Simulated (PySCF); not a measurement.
# C₃H₆S₂Se, a complex of two parts: NMR shifts, part 2 of 2

PySCF 2.14.0. Atoms count from 0, parts from 1.

## (5) NMR shieldings: 1050 fs

What the job is given:

```
{"job": {"kind": "nmr", "xc": "PBE0", "basis": "pcSseg-1", "pop": false}, "charge": 0, "multiplicity": 1, "parts": [{"atoms": "0-2", "charge": 0, "multiplicity": 1}, {"atoms": "3-11", "charge": 0, "multiplicity": 1}]}
S     -3.986268     0.069107     1.194230
C     -2.765209     0.240042     2.127224
S     -1.611079     0.664956     3.019166
C      1.814235     0.252693    -0.809673
Se     1.790968    -1.635692    -0.442134
C      0.021662    -1.901998     0.467148
H      1.157300     0.440627    -1.593776
H      2.811993     0.555554    -1.138403
H      1.447583     0.780548     0.124864
H     -0.205897    -1.088983     1.105672
H     -0.777708    -2.164998    -0.198197
H      0.232387    -2.721900     1.152255
```

Method: GIAO PBE0/pcSseg-1 NMR shielding, non-relativistic, gas phase.

What it wrote:

```text
coarse grid: 50336 points
cycle   1  E = -3314.7965325025  dE = -5.001e-01  |g| = 7.088e-01  |ddm| = 3.413e+00
cycle   2  E = -3314.7804098661  dE =  1.612e-02  |g| = 5.517e-01  |ddm| = 5.909e-01
cycle   3  E = -3314.8109185478  dE = -3.051e-02  |g| = 2.614e-01  |ddm| = 5.253e-01
cycle   4  E = -3314.8280922207  dE = -1.717e-02  |g| = 7.419e-02  |ddm| = 2.745e-01
cycle   5  E = -3314.8293302244  dE = -1.238e-03  |g| = 1.790e-02  |ddm| = 7.553e-02
cycle   6  E = -3314.8294157556  dE = -8.553e-05  |g| = 7.482e-03  |ddm| = 2.708e-02
cycle   7  E = -3314.8294343030  dE = -1.855e-05  |g| = 1.633e-03  |ddm| = 1.023e-02
cycle   8  E = -3314.8294350858  dE = -7.828e-07  |g| = 2.674e-04  |ddm| = 1.845e-03
final grid: 102424 points
cycle   9  E = -3314.8294265423  dE =  9.707e-09  |g| = 3.672e-04  |ddm| = 7.906e-04
cycle  10  E = -3314.8294264530  dE =  8.923e-08  |g| = 6.379e-04  |ddm| = 1.030e-03
cycle  11  E = -3314.8294265738  dE = -1.208e-07  |g| = 1.342e-04  |ddm| = 7.760e-04
cycle  12  E = -3314.8294265795  dE = -5.692e-09  |g| = 1.665e-05  |ddm| = 1.623e-04
cycle  13  E = -3314.8294265796  dE = -8.276e-11  |g| = 3.567e-06  |ddm| = 1.983e-05
converged SCF energy = -3314.8294265796

GIAO shielding tensors (ppm)
atom      isotropic    diamagn.    paramagn.     s11        s22        s33       span
  0 S      513.964    1056.694    -542.730    236.782    245.346   1059.765    822.983
  1 C      -17.645     267.615    -285.260   -172.497   -169.456    289.019    461.517
  2 S      511.896    1057.443    -545.547    236.854    246.570   1052.263    815.409
  3 C      172.512     250.237     -77.726    149.733    180.130    187.673     37.939
  4 Se    1733.781    2995.555   -1261.773   1390.217   1619.131   2191.995    801.778
  5 C      169.919     247.654     -77.735    144.547    168.862    196.347     51.800
  6 H       30.219      33.155      -2.936     24.046     28.077     38.535     14.489
  7 H       29.979      29.081       0.899     24.359     26.474     39.106     14.747
  8 H       28.621      30.518      -1.897     22.236     27.195     36.433     14.197
  9 H       30.381      33.962      -3.581     23.348     26.276     41.520     18.172
 10 H       29.577      31.269      -1.692     23.428     27.906     37.399     13.971
 11 H       29.823      29.296       0.527     23.352     27.918     38.200     14.848
```

It took 30 s on 1 thread of Arm Neoverse N1, shared host; peak memory 0.89 GiB.

In short: σ C1 -17.6, C5 169.9, C3 172.5, S2 512, H8 28.62, H10 29.58 ppm.

## (6) Nuclear shieldings: 1275 fs

What the job is given:

```
{"job": {"kind": "nmr", "xc": "PBE0", "basis": "pcSseg-1", "pop": false}, "charge": 0, "multiplicity": 1, "parts": [{"atoms": "0-2", "charge": 0, "multiplicity": 1}, {"atoms": "3-11", "charge": 0, "multiplicity": 1}]}
S     -4.023347    -0.103784     0.875130
C     -2.989685     0.605497     1.806741
S     -1.903074     1.305380     2.643346
C      2.197393    -0.007023    -0.764775
Se     1.648884    -1.806290    -0.173883
C     -0.070882    -1.285527     0.533534
H      2.794671    -0.125135    -1.608915
H      2.719088     0.653502    -0.007136
H      1.273615     0.647261    -0.989846
H     -0.651082    -0.877356    -0.279524
H     -0.673213    -2.086654     0.996394
H     -0.005531    -0.477831     1.264892
```

Method: GIAO PBE0/pcSseg-1 NMR shielding, non-relativistic, gas phase.

What it wrote:

```text
coarse grid: 50336 points
cycle   1  E = -3314.7963911286  dE = -5.826e-01  |g| = 7.153e-01  |ddm| = 3.402e+00
cycle   2  E = -3314.7688256885  dE =  2.757e-02  |g| = 6.003e-01  |ddm| = 6.186e-01
cycle   3  E = -3314.8079686808  dE = -3.914e-02  |g| = 2.916e-01  |ddm| = 5.641e-01
cycle   4  E = -3314.8297431454  dE = -2.177e-02  |g| = 7.504e-02  |ddm| = 2.781e-01
cycle   5  E = -3314.8309408332  dE = -1.198e-03  |g| = 1.702e-02  |ddm| = 6.886e-02
cycle   6  E = -3314.8310157425  dE = -7.491e-05  |g| = 6.713e-03  |ddm| = 2.412e-02
cycle   7  E = -3314.8310300930  dE = -1.435e-05  |g| = 2.207e-03  |ddm| = 1.007e-02
cycle   8  E = -3314.8310316446  dE = -1.552e-06  |g| = 2.566e-04  |ddm| = 2.524e-03
final grid: 102424 points
cycle   9  E = -3314.8310449126  dE = -9.525e-09  |g| = 3.283e-04  |ddm| = 9.948e-04
cycle  10  E = -3314.8310448303  dE =  8.224e-08  |g| = 5.915e-04  |ddm| = 9.612e-04
cycle  11  E = -3314.8310449340  dE = -1.037e-07  |g| = 1.329e-04  |ddm| = 7.578e-04
cycle  12  E = -3314.8310449393  dE = -5.290e-09  |g| = 1.337e-05  |ddm| = 1.530e-04
cycle  13  E = -3314.8310449394  dE = -4.184e-11  |g| = 6.536e-06  |ddm| = 1.924e-05
converged SCF energy = -3314.8310449394

GIAO shielding tensors (ppm)
atom      isotropic    diamagn.    paramagn.     s11        s22        s33       span
  0 S      496.270    1057.099    -560.829    212.959    221.443   1054.408    841.449
  1 C      -22.737     271.327    -294.064   -180.228   -176.589    288.606    468.834
  2 S      497.270    1057.805    -560.535    212.184    223.290   1056.334    844.150
  3 C      163.303     249.049     -85.746    137.244    161.005    191.661     54.418
  4 Se    1755.471    2996.013   -1240.542   1480.102   1512.931   2273.381    793.280
  5 C      169.868     253.074     -83.206    141.217    177.588    190.799     49.581
  6 H       30.566      30.494       0.072     24.202     27.248     40.248     16.046
  7 H       28.513      28.680      -0.167     23.835     25.451     36.253     12.418
  8 H       28.980      30.818      -1.838     23.962     27.293     35.685     11.723
  9 H       29.810      34.469      -4.659     22.490     28.233     38.706     16.216
 10 H       29.760      30.868      -1.108     23.537     27.666     38.076     14.539
 11 H       29.468      33.776      -4.308     22.044     26.046     40.314     18.270
```

Run time: 31 s. Hardware: 1 thread of Arm Neoverse N1, shared host; peak memory 0.76 GiB.

In short: σ C1 -22.7, C3 163.3, C5 169.9, S0 496, H7 28.51, H8 28.98 ppm.

## (7) Nuclear shieldings: 1500 fs

What the job is given:

```
{"job": {"kind": "nmr", "xc": "PBE0", "basis": "pcSseg-1", "pop": false}, "charge": 0, "multiplicity": 1, "parts": [{"atoms": "0-2", "charge": 0, "multiplicity": 1}, {"atoms": "3-11", "charge": 0, "multiplicity": 1}]}
S     -3.927570    -0.217120     0.961296
C     -3.100397     0.678911     1.888398
S     -2.168840     1.321508     2.911032
C      2.830979    -0.272761    -0.083663
Se     1.658969    -1.835872    -0.089352
C      0.396954    -1.324966     1.346293
H      3.000453    -0.088541    -1.129114
H      3.796064    -0.280746     0.477567
H      2.338527     0.633118     0.357198
H     -0.541355    -1.780626     1.037687
H      0.755478    -1.754831     2.269368
H      0.322547    -0.283063     1.456204
```

Method: GIAO PBE0/pcSseg-1 NMR shielding, non-relativistic, gas phase.

What it wrote:

```text
coarse grid: 50336 points
cycle   1  E = -3314.7976435938  dE = -5.140e-01  |g| = 7.075e-01  |ddm| = 3.415e+00
cycle   2  E = -3314.7841262546  dE =  1.352e-02  |g| = 5.423e-01  |ddm| = 5.712e-01
cycle   3  E = -3314.8135985737  dE = -2.947e-02  |g| = 2.448e-01  |ddm| = 4.902e-01
cycle   4  E = -3314.8281395768  dE = -1.454e-02  |g| = 7.149e-02  |ddm| = 2.478e-01
cycle   5  E = -3314.8292523875  dE = -1.113e-03  |g| = 1.497e-02  |ddm| = 6.283e-02
cycle   6  E = -3314.8293158273  dE = -6.344e-05  |g| = 3.406e-03  |ddm| = 1.885e-02
cycle   7  E = -3314.8293178888  dE = -2.062e-06  |g| = 2.360e-03  |ddm| = 6.630e-03
final grid: 102424 points
cycle   8  E = -3314.8293295602  dE =  8.772e-06  |g| = 5.528e-03  |ddm| = 9.443e-03
cycle   9  E = -3314.8292778705  dE =  5.169e-05  |g| = 1.326e-02  |ddm| = 2.255e-02
cycle  10  E = -3314.8293402765  dE = -6.241e-05  |g| = 4.387e-04  |ddm| = 1.606e-02
cycle  11  E = -3314.8293403272  dE = -5.073e-08  |g| = 6.238e-05  |ddm| = 4.202e-04
cycle  12  E = -3314.8293403282  dE = -9.304e-10  |g| = 2.380e-05  |ddm| = 7.218e-05
converged SCF energy = -3314.8293403282

GIAO shielding tensors (ppm)
atom      isotropic    diamagn.    paramagn.     s11        s22        s33       span
  0 S      517.784    1057.624    -539.839    243.630    249.611   1060.112    816.482
  1 C      -16.048     270.531    -286.579   -170.308   -167.596    289.759    460.067
  2 S      519.736    1057.779    -538.043    245.883    254.301   1059.024    813.141
  3 C      166.687     248.833     -82.146    136.162    169.919    193.980     57.818
  4 Se    1757.765    2998.222   -1240.458   1493.790   1568.163   2211.342    717.552
  5 C      169.255     248.705     -79.449    137.755    174.081    195.930     58.174
  6 H       29.477      30.432      -0.955     22.552     26.697     39.181     16.629
  7 H       28.904      27.247       1.657     23.702     25.763     37.247     13.544
  8 H       29.667      31.527      -1.861     23.870     28.495     36.636     12.766
  9 H       29.562      31.785      -2.222     23.351     26.440     38.895     15.544
 10 H       29.102      29.739      -0.638     21.726     28.460     37.120     15.394
 11 H       31.056      34.363      -3.306     25.022     28.446     39.700     14.678
```

Run time: 29 s. Hardware: 1 thread of Arm Neoverse N1, shared host; peak memory 0.86 GiB.

In short: σ C1 -16.0, C3 166.7, C5 169.3, S0 518, H7 28.90, H10 29.10 ppm.

## (8) Side by side: NMR shifts

Isotropic shieldings (ppm) of some atoms, chosen among heavy atoms and hydrogens apart, with basis size and wall time:

```csv
frame,C1,C3,H6,H11,S2,S0,Se4,functions,time
375 fs,-34.7,171.2,28.42,29.81,446,448,1894,170,40 s
600 fs,-37.7,173.8,30.46,27.17,418,417,1719,170,31 s
825 fs,-26.2,153.4,28.14,29.32,474,478,1627,170,30 s
1050 fs,-17.6,172.5,30.22,29.82,512,514,1734,170,30 s
1275 fs,-22.7,163.3,30.57,29.47,497,496,1755,170,31 s
1500 fs,-16.0,166.7,29.48,31.06,520,518,1758,170,29 s
```

## (9) What came out

This closing draws on all 2 parts.

| quantity | value |
| --- | --- |
| shieldings of C, H (PBE0/pcSseg-1, 375 fs) | C1 -34.7, C3 171.2, C5 172.1, H7 28.2, H6 28.4, H10 29.6, H11 29.8, H8 30.0 ppm and more |
| range of the shielding of Se4 | 1627 to 1894 ppm |

In words: Shifts at one fixed geometry are not the observed spectrum, which averages over the motion. In ppm, Se4 moves most: its shielding spreads over 266 ppm, from 1627 (825 fs) to 1894 (375 fs). Spin-orbit coupling is left out, which matters for shieldings and couplings at and beside the heavy atoms.
